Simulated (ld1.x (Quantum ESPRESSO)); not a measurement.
**Pseudopotential generation for Cd: TM, LDA (PW92)**

Do these settings give a usable potential? It is generated, then checked for transferability, scattering, ghosts and hardness.

Method: ld1.x (Quantum ESPRESSO) 7.5, LDA (PW92), scalar-relativistic.

**1. Starting point**

The settings as typed:

```json
{
  "element": "cadmium (Cd, Z = 48)",
  "type": "norm-conserving Troullier–Martins (Kleinman–Bylander form)",
  "frozen core": "[Ar] 3d10",
  "valence charge": "20",
  "reference configuration": "4s2 4p6 4d10 5s2 5p0",
  "partial waves": "4s (bound): rc 0.90 bohr; 4p (bound): rc 1.40 bohr; 4d (bound): rc 1.20 bohr",
  "occupied shells without a wave": "5s",
  "local potential": "the d channel",
  "core correction": "Bessel-smoothed model core inside 0.75 bohr"
}
```

An earlier all-electron run gives the scale for the radii.

All-electron outer shells of the reference configuration (LDA (PW92), scalar-relativistic, ld1.x):

```json
{"shell": "3p", "level (eV)": "-600.93", "outermost node (bohr)": "0.14", "outermost maximum (bohr)": "0.32"}
{"shell": "3d", "level (eV)": "-394.00", "outermost node (bohr)": "–", "outermost maximum (bohr)": "0.27"}
{"shell": "4s", "level (eV)": "-105.84", "outermost node (bohr)": "0.43", "outermost maximum (bohr)": "0.79"}
{"shell": "4p", "level (eV)": "-66.99", "outermost node (bohr)": "0.43", "outermost maximum (bohr)": "0.84"}
{"shell": "4d", "level (eV)": "-11.90", "outermost node (bohr)": "0.42", "outermost maximum (bohr)": "0.98"}
{"shell": "5s", "level (eV)": "-5.96", "outermost node (bohr)": "1.07", "outermost maximum (bohr)": "2.32"}
{"shell": "5p", "level (eV)": "-1.33", "outermost node (bohr)": "1.20", "outermost maximum (bohr)": "3.25"}
```

**2. The generation run**

Cd.in reads:

```
 &input
   title='Cd', zed=48., rel=1, dft='PW', iswitch=3,
   config='[Kr] 4d10 5s2 5p0',
   nld=3, rlderiv=1.55, eminld=-10.0, emaxld=5.0, deld=0.04
 /
 &inputp
   pseudotype=2, tm=.true., lloc=2,
   nlcc=.true., new_core_ps=.true., rcore=0.75,
   file_pseudopw='Cd.UPF', file_wfcaegen='ae.wfc', file_wfcncgen='nc.wfc', file_beta='beta', file_chi='chi'
 /
3
4S  1  0   2.00   0.00  0.90  0.90  0.0
4P  2  1   6.00   0.00  1.40  1.40  0.0
4D  3  2  10.00   0.00  1.20  1.20  0.0
 &test
   configts(1)='4s2 4p6 4d10 5s2 5p0'
 /
```

On the command line:

```sh
$ ld1.x < Cd.in > Cd.out
```

The output, Cd.out (without the banner and most projector matrices):

```text
     Program LD1 v.7.5
     --------------------------- All-electron run ----------------------------

     Cd
     scalar relativistic calculation

     atomic number is 48.00
     dft =PW   lsd =0 sic =0 latt =0  beta=0.20 tr2=1.0E-14
     Exchange-correlation= PW
                           (   1   4   0   0   0   0   0)
     mesh =1239 r(mesh) =  99.86297 a.u. xmin = -7.00 dx = 0.01250
     1 Ry =  13.60569312 eV, c = 137.03599908

     n l     nl                  e(Ry)          e(Ha)          e(eV)
     1 0     1S 1( 2.00)     -1947.2309      -973.6155    -26493.4263
     2 0     2S 1( 2.00)      -289.1565      -144.5783     -3934.1749
     2 1     2P 1( 6.00)      -259.6245      -129.8122     -3532.3707
     3 0     3S 1( 2.00)       -53.8558       -26.9279      -732.7459
     3 1     3P 1( 6.00)       -44.1678       -22.0839      -600.9339
     4 0     4S 1( 2.00)        -7.7794        -3.8897      -105.8447
     4 1     4P 1( 6.00)        -4.9236        -2.4618       -66.9889
     3 2     3D 1(10.00)       -28.9583       -14.4792      -393.9978
     4 2     4D 1(10.00)        -0.8745        -0.4373       -11.8986
     5 0     5S 1( 2.00)        -0.4377        -0.2188        -5.9551
     5 1     5P 1( 0.00)        -0.0974        -0.0487        -1.3257

     final scf error:  2.4E-15 reached in  26 iterations

     Etot =  -11179.222207 Ry,   -5589.611104 Ha, -152101.066705 eV

     Ekin =   11629.846639 Ry,    5814.923319 Ha,  158232.124437 eV
     Encl =  -27039.616943 Ry,  -13519.808471 Ha, -367892.730286 eV
     Eh   =    4528.955143 Ry,    2264.477571 Ha,   61619.573839 eV
     Exc  =    -298.407046 Ry,    -149.203523 Ha,   -4060.034694 eV

     normalization and overlap integrals

     s(1S/1S) =  1.000000  <r> =   0.0304  <r2> =    0.0013  r(max) =   0.0198
     s(2S/2S) =  1.000000  <r> =   0.1318  <r2> =    0.0205  r(max) =   0.1112
     s(2P/2P) =  1.000000  <r> =   0.1149  <r2> =    0.0161  r(max) =   0.0888
     s(3S/3S) =  1.000000  <r> =   0.3590  <r2> =    0.1474  r(max) =   0.3259
     s(3P/3P) =  1.000000  <r> =   0.3576  <r2> =    0.1484  r(max) =   0.3178
     s(4S/4S) =  1.000000  <r> =   0.8785  <r2> =    0.8751  r(max) =   0.7916
     s(4P/4P) =  1.000000  <r> =   0.9598  <r2> =    1.0568  r(max) =   0.8427
     s(3D/3D) =  1.000000  <r> =   0.3350  <r2> =    0.1335  r(max) =   0.2668
     s(4D/4D) =  1.000000  <r> =   1.2923  <r2> =    2.0439  r(max) =   0.9790
     s(5S/5S) =  1.000000  <r> =   2.8669  <r2> =    9.5132  r(max) =   2.3194
     s(5P/5P) =  1.000000  <r> =   4.3464  <r2> =   22.7000  r(max) =   3.2505

     ------------------------ End of All-electron run ------------------------

     --------------------- Generating NC pseudopotential ---------------------

      Generating local pot.: lloc=2, matching radius rcloc =   1.2000

      Computing core charge for nlcc:

       r > 0.75 : true rho core
      Core charge pseudized with two Bessel functions
      Integrated core pseudo-charge :   9.44

      Wfc   4S  rcut= 0.908  Using Troullier-Martins method

      Wfc   4P  rcut= 1.389  Using Troullier-Martins method

     ------------------- End of pseudopotential generation -------------------

     [... the all-electron block is printed once more ...]


     Computing logarithmic derivative in   1.54507
     Computing logarithmic derivative in   1.54507
     Computing the partial wave expansion
     R is outside the sphere for l=    0 j= 0.00
     R is outside the sphere for l=    1 j= 0.00
       no projector for channel:   2

     ---------------------- Testing the pseudopotential ----------------------

     Cd
     scalar relativistic calculation

     atomic number is 48.00   valence charge is 20.00
     dft =PW   lsd =0 sic =0 latt =0  beta=0.20 tr2=1.0E-14
     mesh =1239 r(mesh) =  99.86297 xmin = -7.00 dx = 0.01250

     n l     nl             e AE (Ry)        e PS (Ry)    De AE-PS (Ry)
     1 0     4S   1( 2.00)       -7.77944       -7.77965        0.00021
     2 1     4P   1( 6.00)       -4.92359       -4.92360        0.00001
     3 2     4D   1(10.00)       -0.87453       -0.87453        0.00000
     2 0     5S   1( 2.00)       -0.43769       -0.44032        0.00264
     3 1     5P   1( 0.00)       -0.09743       -0.09969        0.00225

     eps = 2.8E-15  iter = 17

     Etot =  -11179.222207 Ry,   -5589.611104 Ha, -152101.066705 eV
     Etotps =  -360.587282 Ry,    -180.293641 Ha,   -4906.039908 eV

     Ekin =     123.282922 Ry,      61.641461 Ha,    1677.349605 eV
     Encl =    -732.480361 Ry,    -366.240180 Ha,   -9965.903006 eV
     Ehrt =     289.726246 Ry,     144.863123 Ha,    3941.926390 eV
     Ecxc =     -58.710229 Ry,     -29.355114 Ha,    -798.793355 eV
     (Ecc =     -23.926065 Ry,     -11.963033 Ha,    -325.530701 eV)
     Epseu=      17.594139 Ry,       8.797070 Ha,     239.380457 eV

     ---------------------- End of pseudopotential test ----------------------
```

It took 1.5 s on 1 thread of Neoverse-V2, shared host. This counts the later configuration tests of the new file too.

Partial waves on a coarse radial grid (AE all-electron, PS pseudo):

```
r (bohr)    4p AE   4p PS
   0.070   0.4192  0.0188
   0.140  -0.0367  0.0738
   0.210  -0.5285  0.1616
   0.280  -0.6306  0.2763
   0.350  -0.4172  0.4104
   0.420  -0.0572  0.5549
   0.490   0.3214  0.7000
   0.560   0.6476  0.8356
   0.630   0.8929  0.9526
   0.700   1.0541  1.0433
   0.770   1.1409  1.1023
   0.840   1.1681  1.1276
   0.910   1.1510  1.1203
   0.980   1.1032  1.0845
   1.050   1.0357  1.0266
   1.120   0.9571  0.9537
   1.190   0.8737  0.8729
   1.260   0.7899  0.7898
   1.330   0.7085  0.7085
   1.400   0.6316  0.6316
   1.470   0.5600  0.5600
   1.540   0.4944  0.4944
   1.610   0.4350  0.4350
   1.680   0.3815  0.3815
   1.750   0.3338  0.3338
   1.820   0.2914  0.2914
```

(Continued in part 2 of 2.)
